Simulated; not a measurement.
# RbOs2: a trial structure relaxed, part 2 of 2

The task: take a trial cell of RbOs2 to zero force and stress.

DFT PBE, scalar-relativistic, plane waves, PAW. Earlier steps stand in the parts before.

### Step 4. Spin check on a coarse mesh

input.yaml

```yaml
crystal:
  lattice:
    - [1.9127568487, 1.1043306815, 6.8525408885]
    - [-1.9127568487, 1.1043306815, 6.8525408885]
    - [0.0, -2.208661363, 6.8525408885]
  atoms:
    - { symbol: Rb, position: [0.0, 0.0, 0.0] }
    - { symbol: Os, position: [0.8121853819, 0.8121853819, 0.8121853819], spin: 1.0 }
    - { symbol: Os, position: [0.1878146181, 0.1878146181, 0.1878146181], spin: 1.0 }
basis:
  ecutwfc: 420
kpoints:
  mp_grid: { grid: [6, 6, 6] }
hamiltonian:
  xc: pbe
scf:
  occupations: { method: gaussian, width: 0.1 }
  lower_state_search: "off"
output:
  forces: true
  stress: true
  eigenvalues: true
  populations: true
magnetization:
  spin_polarized: true
```

The run is started by

```bash
dft run input.yaml --threads 1 --pin off --max-ram 2560MiB --backend cpu --events-out ev --progress --plain --runs-dir out
```

What it wrote, cut to the lines that bear on the results:

```text
[...]
SCF converged after 20 iterations
Magnetization: -0.0002 μB (20.4999 up, 20.5001 down)
Absolute magnetization: 0.0002 μB (∫|ρ↑−ρ↓|, with the PAW one-centre terms)
Spin contamination: 0.0000 ħ² per cell (⟨S²⟩ above its minimum at these occupations)
Per-site moments (μB) at R_I (Å): [(-7.38764140565554e-6, 1.533888334516191), (-6.47873526790948e-5, 0.9791311922758941), (-6.478735267905747e-5, 0.9791311922758941)]
[...]
       -0.013430       0.000000      -0.000000
        0.000000      -0.013430       0.000000
       -0.000000       0.000000      -0.051013
  P = ⅓ Tr σ = -0.0260 GPa (-0.260 kbar)
--- Band table (eV; the first three rows and the last of 64) ---
[... band rows left out ...]
[...]
--- Löwdin populations: 3 sites ---
  site symbol       q [e]    m [muB]
     0     Rb      8.5240    -0.0000
     1     Os     16.0509    -0.0001
     2     Os     16.0509    -0.0001
  spilling = 0.009128 (of n_electrons = 41.000000)
```

It took 40 s on 1 thread of AMD EPYC (Zen 3), shared host; peak memory 0.43 GiB.

Site by site:

| atom | Löwdin electrons |
| --- | --- |
| Rb1 | 8.52 |
| Os2 | 16.05 |
| Os3 | 16.05 |

The Löwdin counts miss 0.37 of the 41 electrons, which the atomic orbitals do not span, so they are no charges.

The same cell is solved with trial moments on Os. The largest site moment that stays is 0.00 μB and the cell's total 0.00 μB. The workflow keeps spin only above 0.25 μB on a site, so the next run goes without spin.

### Step 5. Relaxation on the finer mesh

The end of the coarse run is made exact in the group found at a tolerance of 0.06 Å and reduced to its primitive cell.

input.yaml

```yaml
crystal:
  lattice:
    - [1.9127568487, 1.1043306815, 6.8525408885]
    - [-1.9127568487, 1.1043306815, 6.8525408885]
    - [0.0, -2.208661363, 6.8525408885]
  atoms:
    - { symbol: Rb, position: [0.0, 0.0, 0.0] }
    - { symbol: Os, position: [0.8121853819, 0.8121853819, 0.8121853819] }
    - { symbol: Os, position: [0.1878146181, 0.1878146181, 0.1878146181] }
basis:
  ecutwfc: 420
kpoints:
  mp_grid: { grid: [12, 12, 12] }
hamiltonian:
  xc: pbe
scf:
  occupations: { method: gaussian, width: 0.1 }
output:
  forces: true
  stress: true
  eigenvalues: true
  write_density: true
  write_potential: true
  elf: true
  volumetric_format: npy
relax:
  adjacent_minimum: "off"
  f_tol: 0.01
  max_steps: 80
  cell: { stress_tol: 0.05 }
```

The run is started by

```bash
dft run input.yaml --threads 1 --pin off --max-ram 2560MiB --backend cpu --events-out ev --progress --plain --runs-dir out
```

What it wrote:

```text
Warning: RAYON_NUM_THREADS=1 ignored (pool sized by the plan → 1); use --threads N
basis.fft_grid_basis auto: the FFT boxes are laid along the combinations [[1, -1, 0], [0, 1, 0], [0, -1, 1]] of the cell's own vectors, 3.826, 7.200 and 3.826 Å long. The dense box has 27×50×27 points. Along the cell's own vectors, as sized, it would have 50×50×50, 3.43 times as many. Of the 12 symmetry operations that the crystal satisfies within crystal.symmetry.tolerance (time reversal apart; of a slab, those that keep its plane) the dense box along the cell's own vectors carries 12, and the one as laid loses 8 of those. basis.fft_grid_basis: typed keeps the cell's own vectors: state it where this run's energies or levels are differenced outside the engine with another run's, or held beside a run that keeps those vectors. Those combinations have planes normal to reciprocal vector 3, as the cell's own vectors have. Each planar average written beside output.write_density, output.write_potential has a row for each plane of the box: 27. The volumetric files lie along those combinations, not along the cell's own vectors: a cube or XSF file states them, and fields.json those of NumPy files.
Engine: dft, x86_64-unknown-linux-gnu
Pseudopotentials: kind: paw
Pseudopotential: Rb, paw, valence charge 9, recommended cutoff 420 eV (normal), Rb.paw
Pseudopotential: Os, paw, valence charge 16, recommended cutoff 420 eV (normal), Os.paw
Functional definition: PBE
  parameter kappa = 0.804
  parameter beta = 0.06672455060314922
  exchange = pbe_x(kappa = kappa, mu = beta*pi^2/3)
  correlation = pbe_c(beta = beta)
Crystal: 3 atoms, lattice volume = 86.848 Å³
Basis set: ecut = 420 eV, 1691 PW (Γ), FFT grids on a1−a2, a2, −a2+a3, exchange–correlation on 54×100×54 points (8 copies of the dense FFT grid, shifted against one another)
Bands: 25, of which v1, the nominal top of the filled ones, is band 21 counted from 1 (20 counted from 0)
Symmetry: 12 space group operations
Space group: R-3m (ITA 166), of the structure as read, at distance tolerance 4.4e-5 Å
k-points: 189 of 1728
Non-local potential: Rb, projectors of the file, l = 0: 3, l = 1: 2, l = 2: 2
Non-local potential: Os, projectors of the file, l = 0: 3, l = 1: 2, l = 2: 2, l = 3: 1
PAW form: soft (Blöchl's): semilocal exchange-correlation on the pseudo side does not see the compensation charge
PAW one-centre angular grid: Rb, 110 points (default); XC on 64 Gauss nodes
PAW one-centre angular grid: Os, 590 points (default); XC on 64 Gauss nodes
Initial density: superposition of atomic densities (neutral atoms: chi_scale 0, normalization atom), corrected by the library's trained network
Initial wavefunctions: pseudopotential atomic-orbital guess
Functional: x = pbe(κ = 0.804, μ = 0.2195149727645171), c = pbe(β = 0.06672455060314922)
SCF iter   1: F=—  HF=-26032.789490 eV  |F-HF|=—  |Δ(HF+E_count)|=         —  Δρ=9.66e-3  dr2=7.63e-2  ethr=1.77e-3  ⟨swp⟩=6.0  Hψ=20649  notcnv=0
preconditioner: auto → LDOS  [metal: Δε(μ)=0.007 eV  Ē_g=6.911 eV  σ=0.100 eV  W_gap=0.04  n_scr=22 (ndim 8)  ℏωp=19.1 eV  f_vac=0.032  D(μ)=5.61/eV (n_scr^D=60)  β→1.0]
SCF iter   2: F=—  HF=-26032.784007 eV  |F-HF|=—  |Δ(HF+E_count)|=   5.48e-3  Δρ=5.06e-3  dr2=3.46e-2  ethr=1.86e-4  ⟨swp⟩=2.4  Hψ=10177  notcnv=0  defer=19
SCF iter   3: F=—  HF=-26032.775134 eV  |F-HF|=—  |Δ(HF+E_count)|=   8.87e-3  Δρ=1.22e-3  dr2=3.60e-3  ethr=8.44e-5  ⟨swp⟩=2.0  Hψ=8419  notcnv=0  defer=19
SCF iter   4: F=—  HF=-26032.774658 eV  |F-HF|=—  |Δ(HF+E_count)|=   4.76e-4  Δρ=4.15e-4  dr2=3.16e-4  ethr=8.78e-6  ⟨swp⟩=2.1  Hψ=5562  notcnv=0  defer=19
SCF iter   5: F=—  HF=-26032.774640 eV  |F-HF|=—  |Δ(HF+E_count)|=   1.81e-5  Δρ=1.21e-4  dr2=2.28e-5  ethr=7.72e-7  ⟨swp⟩=2.0  Hψ=6333  notcnv=0  defer=19
SCF iter   6: F=—  HF=-26032.774635 eV  |F-HF|=—  |Δ(HF+E_count)|=   4.72e-6  Δρ=2.68e-5  dr2=1.30e-6  ethr=5.55e-8  ⟨swp⟩=3.0  Hψ=8682  notcnv=0  defer=19
SCF iter   7: F=—  HF=-26032.774636 eV  |F-HF|=—  |Δ(HF+E_count)|=   5.57e-7  Δρ=1.27e-5  dr2=3.17e-7  ethr=3.16e-9  ⟨swp⟩=2.3  Hψ=6426  notcnv=0  defer=19
SCF iter   8: F=-26032.774636 eV  HF=-26032.774636 eV  |F-HF|=8.92e-9  |Δ(HF+E_count)|=   1.90e-8  Δρ=3.37e-6  dr2=1.51e-8  ethr=2.44e-10  ⟨swp⟩=9.5  Hψ=30403  notcnv=0
SCF 1 converged in 8 iterations: F = -26032.774636 eV  dr2 = 1.51e-8
relax step   1: F+E_penalty+E_count = -26032.77463563 eV  Δ(F+E_penalty+E_count) = +0.000e0 eV  max|allowed force component| = 2.874e-2 eV/Å  Δτ_max = 0.0000 Å  P = -0.010 GPa  Ω = 86.848 Å³  (8 SCF iters, dr2 threshold 1.00e-7 eV, accepted)
Crystal: 3 atoms, lattice volume = 86.915 Å³
Basis set: ecut = 420 eV, 1685 PW (Γ), FFT grids on a1−a2, a2, −a2+a3, exchange–correlation on 54×100×54 points (8 copies of the dense FFT grid, shifted against one another)
Initial density: handed on by an earlier stage of this run
Initial wavefunctions: those handed on with the density
iter 1 solved again at ethr=6.66e-7 eV; its pass at ethr=3.10e-3 eV (dr2=2.73e-4 eV) is discarded
SCF iter   1: F=—  HF=-26032.774748 eV  |F-HF|=—  |Δ(HF+E_count)|=         —  Δρ=3.52e-4  dr2=2.23e-4  ethr=6.66e-7  ⟨swp⟩=2.0  Hψ=23330  notcnv=0
preconditioner: auto → LDOS  [metal: Δε(μ)=0.002 eV  Ē_g=6.912 eV  σ=0.100 eV  W_gap=0.01  n_scr=22 (ndim 8)  ℏωp=19.1 eV  f_vac=0.037  D(μ)=5.99/eV (n_scr^D=60)  β→1.0]
SCF iter   2: F=—  HF=-26032.774707 eV  |F-HF|=—  |Δ(HF+E_count)|=   4.08e-5  Δρ=1.64e-4  dr2=2.70e-5  ethr=5.44e-7  ⟨swp⟩=2.4  Hψ=8117  notcnv=0
SCF iter   3: F=—  HF=-26032.774703 eV  |F-HF|=—  |Δ(HF+E_count)|=   4.61e-6  Δρ=8.47e-5  dr2=9.46e-6  ethr=6.58e-8  ⟨swp⟩=2.0  Hψ=8275  notcnv=0
SCF iter   4: F=—  HF=-26032.774700 eV  |F-HF|=—  |Δ(HF+E_count)|=   2.20e-6  Δρ=2.03e-5  dr2=1.17e-6  ethr=2.31e-8  ⟨swp⟩=2.0  Hψ=7884  notcnv=0
SCF iter   5: F=—  HF=-26032.774701 eV  |F-HF|=—  |Δ(HF+E_count)|=   1.20e-7  Δρ=9.69e-6  dr2=1.24e-7  ethr=2.86e-9  ⟨swp⟩=2.0  Hψ=6296  notcnv=0
SCF iter   6: F=-26032.774701 eV  HF=-26032.774701 eV  |F-HF|=4.65e-9  |Δ(HF+E_count)|=   3.92e-9  Δρ=2.20e-6  dr2=4.05e-9  ethr=1.26e-10  ⟨swp⟩=8.1  Hψ=28731  notcnv=0
SCF 2 converged in 6 iterations: F = -26032.774701 eV  dr2 = 4.05e-9
relax step   2: F+E_penalty+E_count = -26032.77470057 eV  Δ(F+E_penalty+E_count) = -6.494e-5 eV  max|allowed force component| = 5.075e-2 eV/Å  Δτ_max = 0.0029 Å  P = +0.043 GPa  Ω = 86.915 Å³  energy of the carried Pulay correction = -1.005e-5 eV  (6 SCF iters, dr2 threshold 5.16e-8 eV, accepted)
Crystal: 3 atoms, lattice volume = 86.756 Å³
iter 1 solved again at ethr=1.05e-7 eV; its pass at ethr=3.10e-3 eV (dr2=4.29e-5 eV) is discarded
SCF iter   1: F=—  HF=-26032.774853 eV  |F-HF|=—  |Δ(HF+E_count)|=         —  Δρ=1.34e-4  dr2=1.39e-5  ethr=1.05e-7  ⟨swp⟩=3.0  Hψ=26934  notcnv=0
preconditioner: auto → LDOS  [metal: Δε(μ)=0.002 eV  Ē_g=6.911 eV  σ=0.100 eV  W_gap=0.01  n_scr=22 (ndim 8)  ℏωp=19.1 eV  f_vac=0.037  D(μ)=5.95/eV (n_scr^D=60)  β→1.0]
SCF iter   2: F=—  HF=-26032.774851 eV  |F-HF|=—  |Δ(HF+E_count)|=   1.67e-6  Δρ=7.17e-5  dr2=8.33e-6  ethr=3.39e-8  ⟨swp⟩=2.1  Hψ=8266  notcnv=0
SCF iter   3: F=—  HF=-26032.774849 eV  |F-HF|=—  |Δ(HF+E_count)|=   2.05e-6  Δρ=1.88e-5  dr2=4.62e-7  ethr=2.03e-8  ⟨swp⟩=2.0  Hψ=7898  notcnv=0
SCF iter   4: F=-26032.774849 eV  HF=-26032.774849 eV  |F-HF|=5.99e-8  |Δ(HF+E_count)|=   7.74e-8  Δρ=8.33e-6  dr2=1.03e-7  ethr=3.93e-10  ⟨swp⟩=10.0  Hψ=32865  notcnv=0
SCF 3 converged in 4 iterations: F = -26032.774849 eV  dr2 = 1.03e-7
relax step   3: F+E_penalty+E_count = -26032.77484911 eV  Δ(F+E_penalty+E_count) = -1.485e-4 eV  max|allowed force component| = 1.411e-2 eV/Å  Δτ_max = 0.0013 Å  P = +0.052 GPa  Ω = 86.756 Å³  energy of the carried Pulay correction = +1.391e-5 eV  (4 SCF iters, dr2 threshold 1.61e-7 eV, accepted)
Crystal: 3 atoms, lattice volume = 86.751 Å³
Basis set: ecut = 420 eV, 1673 PW (Γ), FFT grids on a1−a2, a2, −a2+a3, exchange–correlation on 54×100×54 points (8 copies of the dense FFT grid, shifted against one another)
iter 1 solved again at ethr=2.76e-8 eV; its pass at ethr=3.10e-3 eV (dr2=1.13e-5 eV) is discarded
SCF iter   1: F=—  HF=-26032.774867 eV  |F-HF|=—  |Δ(HF+E_count)|=         —  Δρ=4.83e-5  dr2=5.12e-6  ethr=2.76e-8  ⟨swp⟩=3.0  Hψ=23543  notcnv=0
preconditioner: auto → LDOS  [metal: Δε(μ)=0.002 eV  Ē_g=6.908 eV  σ=0.100 eV  W_gap=0.01  n_scr=22 (ndim 8)  ℏωp=19.1 eV  f_vac=0.037  D(μ)=5.96/eV (n_scr^D=60)  β→1.0]
SCF iter   2: F=—  HF=-26032.774865 eV  |F-HF|=—  |Δ(HF+E_count)|=   1.99e-6  Δρ=2.26e-5  dr2=5.67e-7  ethr=1.25e-8  ⟨swp⟩=2.0  Hψ=6311  notcnv=0
SCF iter   3: F=—  HF=-26032.774865 eV  |F-HF|=—  |Δ(HF+E_count)|=   6.34e-9  Δρ=1.16e-5  dr2=4.34e-7  ethr=1.38e-9  ⟨swp⟩=2.0  Hψ=8287  notcnv=0
SCF iter   4: F=—  HF=-26032.774865 eV  |F-HF|=—  |Δ(HF+E_count)|=   7.77e-8  Δρ=2.71e-6  dr2=2.70e-8  ethr=1.06e-9  ⟨swp⟩=2.2  Hψ=6177  notcnv=0
SCF iter   5: F=-26032.774865 eV  HF=-26032.774865 eV  |F-HF|=1.41e-9  |Δ(HF+E_count)|=  4.58e-10  Δρ=1.14e-6  dr2=2.44e-9  ethr=3.44e-11  ⟨swp⟩=7.8  Hψ=26333  notcnv=0
SCF 4 converged in 5 iterations: F = -26032.774865 eV  dr2 = 2.44e-9
relax step   4: F+E_penalty+E_count = -26032.77486480 eV  Δ(F+E_penalty+E_count) = -1.569e-5 eV  max|allowed force component| = 2.457e-3 eV/Å  Δτ_max = 0.0001 Å  P = +0.020 GPa  Ω = 86.751 Å³  energy of the carried Pulay correction = +1.460e-5 eV  (5 SCF iters, dr2 threshold 1.41e-8 eV, accepted)
Basis set: ecut = 420 eV, 1673 PW (Γ), FFT grids on a1−a2, a2, −a2+a3, exchange–correlation on 54×96×54 points (8 copies of the dense FFT grid, shifted against one another)
Initial wavefunctions: pseudopotential atomic-orbital guess (no wavefunctions were taken with the density)
iter 1 solved again at ethr=5.10e-7 eV; its pass at ethr=3.10e-3 eV (dr2=2.09e-4 eV) is discarded
SCF iter   1: F=—  HF=-26032.774838 eV  |F-HF|=—  |Δ(HF+E_count)|=         —  Δρ=4.04e-5  dr2=3.85e-8  ethr=5.10e-7  ⟨swp⟩=3.0  Hψ=32668  notcnv=0
eigensolver tolerance schedule: the retry pair's looser diagonalisation over-reported the residual by 5428.43 of it (diagonalisation noise at 8.41 of the residual, at the tolerance the schedule requests for it); recorded, not acted on — ethr = c·dr2/N_el stays at c = 1.0e-1
SCF iter   2: F=—  HF=-26032.774857 eV  |F-HF|=—  |Δ(HF+E_count)|=   1.91e-5  Δρ=3.19e-6  dr2=7.30e-9  ethr=9.40e-11  ⟨swp⟩=3.7  Hψ=12627  notcnv=0
SCF iter   3: F=—  HF=-26032.774857 eV  |F-HF|=—  |Δ(HF+E_count)|=   3.71e-9  Δρ=1.25e-6  dr2=2.89e-9  ethr=1.78e-11  ⟨swp⟩=2.0  Hψ=7910  notcnv=0
SCF iter   4: F=—  HF=-26032.774857 eV  |F-HF|=—  |Δ(HF+E_count)|=   1.48e-9  Δρ=4.79e-7  dr2=3.62e-10  ethr=7.05e-12  ⟨swp⟩=2.4  Hψ=5884  notcnv=0
SCF iter   5: F=—  HF=-26032.774857 eV  |F-HF|=—  |Δ(HF+E_count)|=  1.67e-10  Δρ=1.57e-7  dr2=6.86e-11  ethr=1.00e-12  ⟨swp⟩=1.3  Hψ=4795  notcnv=0
SCF iter   6: F=-26032.774857 eV  HF=-26032.774857 eV  |F-HF|=7.28e-12  |Δ(HF+E_count)|=  7.28e-12  Δρ=4.21e-8  dr2=4.35e-12  ethr=1.00e-12  ⟨swp⟩=6.0  Hψ=20740  notcnv=0
SCF 5 converged in 6 iterations: F = -26032.774857 eV  dr2 = 4.35e-12
relax step   5: F+E_penalty+E_count = -26032.77485696 eV  Δ(F+E_penalty+E_count) = +7.839e-6 eV  max|allowed force component| = 2.471e-3 eV/Å  Δτ_max = 0.0000 Å  P = +0.020 GPa  Ω = 86.751 Å³  stress off target by 2.77e-2 GPa  SCF on the basis re-selected at this cell (its energy is not comparable with the rows above)  (6 SCF iters)
basis re-selected at this cell: Δ(F+E_penalty+E_count) = +7.839e-6 eV, ΔP = +0.000 GPa vs the last step (what re-selecting the basis moved, of the pressure what is left beyond the Pulay correction that the steps carried, after the strain that the cell walked since its last selection, with what the two solves' SCF thresholds leave and, on support functions, any second-order correction that the steps lacked; it is no measure of the basis error at this ecutwfc). The dense FFT grid was sized anew with the basis: this SCF ran on 27×48×27 points, the steps before it on 27×50×27, so part of this shift can come from that change (see relax.cell in the input reference). This SCF's stress stands 2.77e-2 GPa from its target on what of the cell is left free (relax.cell.stress_tol is 5.00e-2 GPa) and its largest allowed force component is 2.47e-3 eV/Å (relax.f_tol is 1.00e-2 eV/Å): within both
SCF converged after 6 iterations
Free energy (F): -26032.774857 eV
Harris-Foulkes:  -26032.774857 eV  (|F-HF|=7.28e-12)
Internal energy: -26032.745072 eV  (E = F + TS)
E sigma→0 (E₀):  -26032.759964 eV
Entropy (-TS):   -0.029785 eV (-9.928 meV/atom)
Fermi energy:    10.212810 eV
--- Per-component energies (eV) ---
  E_band       = -644.816183
  E_kinetic    = 1312.783110
  E_local      = -5163.155603  (includes V_loc(G=0)·N_el)
  E_nonlocal   = 173.076540
  E_hartree    = 2093.946928
  E_xc         = -659.544848
  E_vxc        = -698.844023  (∫ρ·V_xc dr)
  E_paw        = -20642.055292  (= ΣΔE_a)
  E_vpaw       = -456.569763  (= ΣTr[D̂ρ^β])
  E_aug_tail   = -0.000148  (compensation charges beyond the density's cutoff)
  E_ewald      = -3147.795758
  E_smearing   = -0.029785  (= −TS)
  E_closure    = 0.000000  (closes the sum)
  Σ components = -26032.774857   (vs F -26032.774857, Δ=0.00e0)
--- Forces (eV/Å), atoms counted from 1 ---
  atom   1  Rb     0.00000000     0.00000000     0.00000000
  atom   2  Os     0.00000000     0.00000000    -0.00247105
  atom   3  Os    -0.00000000    -0.00000000     0.00247105
  max |Σ_I F_I| component: 3.47e-18 eV/Å
--- Stress (GPa, compression-positive) ---
        0.027728       0.000000      -0.000000
        0.000000       0.027728      -0.000000
       -0.000000      -0.000000       0.004304
  P = ⅓ Tr σ = 0.0199 GPa (0.199 kbar)
--- Band table (eV; the first three rows and the last of 189) ---
  k-point 0: bands = ["-75.8647", "-75.6112", "-35.8151", "-35.8151", "-35.0578", "-34.9641", "-34.7877", "-34.7877", "-17.5128", "-1.5833", "-1.2959", "-1.2959", "3.6184", "6.2569", "6.2569", "6.4905", "6.4905", "7.7084", "8.2207", "10.3906", "11.0511", "11.0511", "11.6936", "11.8148", "11.8148"]
  k-point 1: bands = ["-75.8609", "-75.6150", "-35.8227", "-35.8128", "-35.0855", "-34.9556", "-34.7799", "-34.7713", "-17.5068", "-1.5721", "-1.3608", "-1.3092", "3.7464", "6.0719", "6.1647", "6.5781", "6.6923", "7.7809", "8.2882", "10.3872", "10.8507", "10.9241", "11.8249", "11.8469", "11.9244"]
  k-point 2: bands = ["-75.8498", "-75.6262", "-35.8426", "-35.8052", "-35.1508", "-34.9323", "-34.7590", "-34.7379", "-17.4903", "-1.5410", "-1.5317", "-1.3453", "4.1128", "5.8338", "6.1124", "6.5981", "7.0534", "7.9102", "8.4099", "10.2202", "10.6213", "10.7376", "11.8976", "11.9664", "12.2989"]
  k-point 188: bands = ["-75.8647", "-75.6112", "-35.8151", "-35.8151", "-35.0578", "-34.9641", "-34.7877", "-34.7877", "-17.5125", "-1.6274", "-1.2951", "-1.2951", "3.8653", "6.2428", "6.2428", "6.4934", "6.4934", "7.5733", "8.5766", "8.9542", "11.0090", "11.0090", "11.8797", "11.8797", "13.2982"]
--- Relaxed structure (4 steps of the walk, 4 accepted, 1 SCFs on fresh bases) ---
  F+E_penalty+E_count = -26032.77485696 eV   max|allowed force component| = 2.471e-3 eV/Å   (the final SCF, on the basis selected at the relaxed cell)
  cell:  # Å, volume = 86.7511 Å³
    - [1.9152929934379703, 1.1057949253384163, 6.826751234472746]
    - [-1.9152929934379703, 1.1057949253384163, 6.826751234472746]
    - [-1.0857446436098506e-34, -2.2115898506768326, 6.826751234472746]
  atoms:
    - { symbol: Rb, position: [4.175223632861085e-21, 4.17522363286103e-21, 4.175223632861043e-21] }
    - { symbol: Os, position: [0.8122569429782008, 0.8122569429782008, 0.8122569429782008] }
    - { symbol: Os, position: [0.1877430570217993, 0.1877430570217993, 0.1877430570217993] }
```

Run time: 4.1 min. Hardware: 1 thread of AMD EPYC (Zen 3), shared host; peak memory 0.62 GiB.

Relaxation path:

```
step  energy from step 1 (eV/cell)  largest force component (eV/Å)  pressure (GPa)  volume (Å³)
   1                        0.0000                          0.0287           -0.01        86.85
   2                       -0.0001                          0.0507            0.04        86.92
   3                       -0.0002                          0.0141            0.05        86.76
   4                       -0.0002                          0.0025            0.02        86.75
   5                       -0.0002                          0.0025            0.02        86.75
```

Step 1 is the start. Step 5 repeats the geometry before it on a plane-wave basis chosen anew for that cell, so its energy need not be comparable with the rows above.

Lengths and angles in the start's conventional setting:

|  | before | after | change |
| --- | --- | --- | --- |
| a (Å) | 3.826 | 3.831 | +0.1 % |
| b (Å) | 3.826 | 3.831 | +0.1 % |
| c (Å) | 20.558 | 20.480 | -0.4 % |
| volume (Å³/atom) | 28.95 | 28.92 | -0.1 % |
| shortest distance (Å) | 2.374 | 2.374 | 0.0 % |
| space group (0.01 Å) | R-3m | R-3m | same |

Forces and stress were held to the start's 12 operations: a distortion of lower symmetry was not tested.

The maps below are laid out on this run's own conventional cell (a, b, c = 3.831, 3.831, 20.480 Å).

Density in a lattice plane of the grid's cell (edges 3.83 and 20.48 Å, at 0.000 of the third edge), which holds Rb and Os.

Ten even steps from '0' (0.01 e/Å³) to '9' (7.70 e/Å³):
```
000000
000000
210001
940004
000000
000000
000000
000000
000000
000100
000000
000000
000000
000000
000000
940004
210001
000000
000000
120002
```
Columns run along the first of these edges and rows up along the second, over one cell in 6 and 20 even steps from the bottom left corner. Atoms in the plane (fractional): Rb at (0.00, 0.00), Os at (0.00, 0.81), Os at (0.00, 0.19).

ELF in the same plane.

Ten even steps from '0' (0.00) to '9' (0.83):
```
960106
222222
644244
573437
652125
302520
004840
111111
112321
125552
112321
111111
004840
302520
652125
573437
644244
222222
960106
096069
```
Columns run along the first of these edges and rows up along the second, over one cell in 6 and 20 even steps from the bottom left corner. Atoms in the plane (fractional): Rb at (0.00, 0.00), Os at (0.00, 0.81), Os at (0.00, 0.19).

Both are smooth fields of the valence electrons: close to the nuclei they are not physical.

The highest ELF values outside the cores: 0.68 between the atoms, 1.8 Å from Os; 0.67 beside Os, off the lines to its neighbours, 1.7 Å from Os; 0.48 on the Os–Os line, 1.2 Å from Os.

### Step 6. What came out

The summary covers parts 1 to 2. Changes of volume or cell count from the first structure of part 1.

```
                              quantity                                                                        value
symmetry at the end (tolerance 0.05 Å)                                                   space group R-3m (No. 166)
                     conventional cell  a = 3.831 Å, b = 3.831 Å, c = 20.480 Å, α = 90.00°, β = 90.00°, γ = 120.00°
                                volume                                                                28.92 Å³/atom
              energy over the elements                                                                +1.23 eV/atom
                       gap on the mesh                                                                 none (metal)
```

**Reading.** The space group R-3m (No. 166) is kept, and the volume per atom shrinks by 25.6 % from the first guess. With a positive formation energy it can't be a ground state. No finished test with a distortion of lower symmetry is shown, so the end may be a saddle point. Spin-orbit coupling is left out for Os. Other magnetic orders were not searched.
